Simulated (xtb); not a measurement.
# CH4BrFGa− (SMILES F[CH2][GaH2-][Br]) at GFN2-xTB

Aim: the energy change on altering one bond length of CH4BrFGa− at GFN2-xTB, from 2 runs. 

The calculation is run with xtb 6.7.1.

2 further runs of the same task are left out: 1 that didn't finish, 1 set aside as unsound or not needed.

**1. The structure to begin with**

The species is CH4BrFGa− (8 atoms), meant as a singlet with charge -1. As SMILES, `F[CH2][GaH2-][Br]`. Geometry: a GFN2-xTB relaxation, a rough one for these elements and not checked as a minimum. This is one conformer, not always the lowest.

Bond lengths: F1–C2 1.418 Å, C2–Ga3 2.048 Å, Ga3–Br4 2.305 Å, C2–H5 1.103 Å, C2–H6 1.101 Å, Ga3–H7 1.577 Å, Ga3–H8 1.561 Å. Some angles: F1–C2–Ga3 104.5°, C2–Ga3–Br4 108.4°, F1–C2–H5 104.6°, F1–C2–H6 104.7°, Ga3–C2–H5 118.3°, Ga3–C2–H6 116.8°, C2–Ga3–H7 112.4°, C2–Ga3–H8 112.5°, Br4–Ga3–H7 105.0°, Br4–Ga3–H8 106.4°.

**2. Energy and forces at GFN2-xTB**

Input file .CHRG:

```
-1
```

Input file .UHF:

```
0
```

Input file geom.xyz:

```xyz
8

F     -0.951050     0.625260     1.596620
C     -0.456470     0.951370     0.308320
Ga     0.591830    -0.708270    -0.274070
Br    -0.811610    -2.061090    -1.504830
H     -1.351630     1.234740    -0.270490
H      0.120840     1.877570     0.456970
H      1.780110    -0.355890    -1.249870
H      1.077980    -1.563690     0.937340
```

Run with:

```console
xtb geom.xyz --gfn2 --grad -P 1 > run.log 2> xtb.err
```

The log of the run:

```text
* xtb version 6.7.1
[...]
          :  # basis functions                  32          :
[...]
          :  # electrons                        26          :
[...]
          :  Hamiltonian                  GFN2-xTB          :
[...]
          :  net charge                         -1          :
          :  unpaired electrons                  0          :
[...]
   *** convergence criteria satisfied after 15 iterations ***
[...]
         ::                     SUMMARY                     ::
         :::::::::::::::::::::::::::::::::::::::::::::::::::::
         :: total energy             -14.514203265571 Eh    ::
         :: gradient norm              0.000434781166 Eh/a0 ::
         :: HOMO-LUMO gap              8.152806697097 eV    ::
         ::.................................................::
         :: SCC energy               -14.565872334607 Eh    ::
         :: -> isotropic ES            0.113565378969 Eh    ::
         :: -> anisotropic ES         -0.017941602441 Eh    ::
         :: -> anisotropic XC         -0.038770835205 Eh    ::
         :: -> dispersion             -0.005607319475 Eh    ::
         :: repulsion energy           0.051669069036 Eh    ::
         :: add. restraining           0.000000000000 Eh    ::
         :: total charge              -1.000000000000 e     ::
         :::::::::::::::::::::::::::::::::::::::::::::::::::::
[...]
        13        2.0000           -0.2452795              -6.6744 (HOMO)
        14                          0.0543307               1.4784 (LUMO)
[...]
     #   Z          covCN         q      C6AA      α(0)
     1   9 F        0.800    -0.281    12.108     4.111
     2   6 C        3.477     0.067    21.345     6.914
     3  31 Ga       3.487    -0.232   224.985    33.637
     4  35 Br       0.816    -0.221   190.881    22.275
     5   1 H        0.923    -0.004     3.121     2.763
     6   1 H        0.923    -0.018     3.395     2.881
     7   1 H        0.898    -0.168     8.690     4.612
     8   1 H        0.903    -0.143     7.373     4.248
[...]
molecular dipole:
                 x           y           z       tot (Debye)
 q only:       -0.326       1.422       0.067
   full:        0.790       3.009       1.311       8.582
molecular quadrupole (traceless):
[...]
          | TOTAL ENERGY              -14.514203265571 Eh   |
          | GRADIENT NORM               0.000434781166 Eh/α |
          | HOMO-LUMO GAP               8.152806697097 eV   |
           -------------------------------------------------
[...]
```

Standard error:

```text
normal termination of xtb
```

It took 0.067 s on 1 thread of Intel Xeon Platinum 8259CL at 2.50GHz (Skylake/Cascade Lake), shared host.

**3. The distorted shape**

.CHRG is that of step 2.

.UHF is that of step 2.

Input file coord:

```
$coord angs
    -1.2655230     1.1231260     1.7713280  F
    -0.7709430     1.4492360     0.4830280  C
     0.5918300    -0.7082700    -0.2740700  Ga
    -0.8116100    -2.0610900    -1.5048300  Br
    -1.6661030     1.7326060    -0.0957820  H
    -0.1936330     2.3754360     0.6316780  H
     1.7801100    -0.3558900    -1.2498700  H
     1.0779800    -1.5636900     0.9373400  H
$end
```

Run with:

```console
xtb coord --json --grad | tee run.log
```

The log of the run:

```text
* xtb version 6.7.1
[...]
          :  # basis functions                  32          :
[...]
          :  # electrons                        26          :
[...]
          :  Hamiltonian                  GFN2-xTB          :
[...]
          :  net charge                         -1          :
          :  unpaired electrons                  0          :
[...]
   *** convergence criteria satisfied after 15 iterations ***
[...]
         ::                     SUMMARY                     ::
         :::::::::::::::::::::::::::::::::::::::::::::::::::::
         :: total energy             -14.479018089072 Eh    ::
         :: gradient norm              0.050313217114 Eh/a0 ::
         :: HOMO-LUMO gap              4.500129329237 eV    ::
         ::.................................................::
         :: SCC energy               -14.526562694274 Eh    ::
         :: -> isotropic ES            0.114688440807 Eh    ::
         :: -> anisotropic ES         -0.016936017171 Eh    ::
         :: -> anisotropic XC         -0.035836441012 Eh    ::
         :: -> dispersion             -0.005314298645 Eh    ::
         :: repulsion energy           0.047544605202 Eh    ::
         :: add. restraining           0.000000000000 Eh    ::
         :: total charge              -1.000000000000 e     ::
         :::::::::::::::::::::::::::::::::::::::::::::::::::::
[...]
        13        2.0000           -0.2176368              -5.9222 (HOMO)
        14                         -0.0522601              -1.4221 (LUMO)
[...]
     #   Z          covCN         q      C6AA      α(0)
     1   9 F        0.780    -0.314    12.485     4.174
     2   6 C        2.833     0.003    27.958     8.665
     3  31 Ga       2.824    -0.099   221.412    33.369
     4  35 Br       0.816    -0.223   190.956    22.280
     5   1 H        0.923    -0.021     3.454     2.907
     6   1 H        0.923    -0.031     3.652     2.988
     7   1 H        0.898    -0.166     8.582     4.584
     8   1 H        0.903    -0.148     7.596     4.312
[...]
molecular dipole:
                 x           y           z       tot (Debye)
 q only:        0.197       0.684      -0.266
   full:        1.305       2.184       0.959       6.911
molecular quadrupole (traceless):
[...]
          | TOTAL ENERGY              -14.479018089072 Eh   |
          | GRADIENT NORM               0.050313217114 Eh/α |
          | HOMO-LUMO GAP               4.500129329237 eV   |
           -------------------------------------------------
[...]
```

Standard error:

```text
normal termination of xtb
```

Wall time 0.068 s (1 thread of Intel Xeon Platinum 8259CL at 2.50GHz (Skylake/Cascade Lake), shared host).

**4. What came out**

Level: GFN2-xTB.

| quantity | value |
| --- | --- |
| first shape: total energy | -14.51420 Eh |
| first shape: HOMO energy | -6.67 eV |
| first shape: LUMO energy | 1.48 eV |
| first shape: HOMO–LUMO gap | 8.15 eV |
| first shape: dispersion energy | -14.72 kJ/mol |
| first shape: largest force on an atom | 0.016 eV/Å |
| first shape: mean polarisability (D4 model) | 81.4 bohr³ |
| distorted shape: total energy | -14.47902 Eh |
| distorted shape: HOMO energy | -5.92 eV |
| distorted shape: LUMO energy | -1.42 eV |
| distorted shape: HOMO–LUMO gap | 4.50 eV |
| distorted shape: dispersion energy | -13.95 kJ/mol |
| distorted shape: largest force on an atom | 2.001 eV/Å |
| distorted shape: mean polarisability (D4 model) | 83.3 bohr³ |
| energy change with the C2–Ga3 bond stretched from 2.048 to 2.662 Å | 0.957 eV |

In words: With the C2–Ga3 bond stretched from 2.048 to 2.662 Å the energy rises by 0.96 eV (92.4 kJ/mol).
